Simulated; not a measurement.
# MgPd: the cost of one run

Program: an electronic-structure code. Level of theory: DFT PBE, with the methods named in each step. These are calculated values, not measurements.

1 further run of the same task is left out (it didn't finish).

**1. The starting structure**

The structure is cubic, space group Pm-3m (No. 221). The conventional cell has a = 3.160 Å, b = 3.160 Å, c = 3.160 Å, α = 90.00°, β = 90.00°, γ = 90.00°. Mg (site symmetry m-3m) is surrounded by 8 Pd at 2.74 Å. Pd (site symmetry m-3m) is surrounded by 8 Mg at 2.74 Å.

Coordinates:

```
Mg Pd
1.0
     3.16000    0.00000    0.00000
     0.00000    3.16000    0.00000
     0.00000    0.00000    3.16000
Mg Pd
1 1
Direct
  0.00000 0.00000 0.00000
  0.50000 0.50000 0.50000
```

Atoms are numbered in the order of the input: Mg1, Pd2.

**2. Cell and atoms relaxed, PAW**

input.yaml

```yaml
crystal:
  lattice:
    - [3.16, 0.0, 0.0]
    - [0.0, 3.16, 0.0]
    - [0.0, 0.0, 3.16]
  atoms:
    - { symbol: Mg, position: [0.0, 0.0, 0.0] }
    - { symbol: Pd, position: [0.5, 0.5, 0.5] }
kpoints:
  mp_grid: { grid: [13, 13, 13] }
scf:
  occupations: { method: fermi_dirac, width: 0.05 }
hamiltonian:
  xc: pbe
  pseudopotentials: { kind: paw }
output:
  forces: true
  stress: true
  write_density: true
  write_potential: true
  elf: true
  volumetric_format: npy
relax:
  f_tol: 0.005
  max_steps: 50
  cell: {}
```

Command:

```console
$ dft run input.yaml --threads 1 --pin off --max-ram 2048MiB --backend cpu --events-out ev --progress --plain --runs-dir out
```

Q: Estimate wall time and peak memory on 1 thread of Arm Neoverse V2, shared host.

About 8.7 s, with a peak of 0.33 GiB.
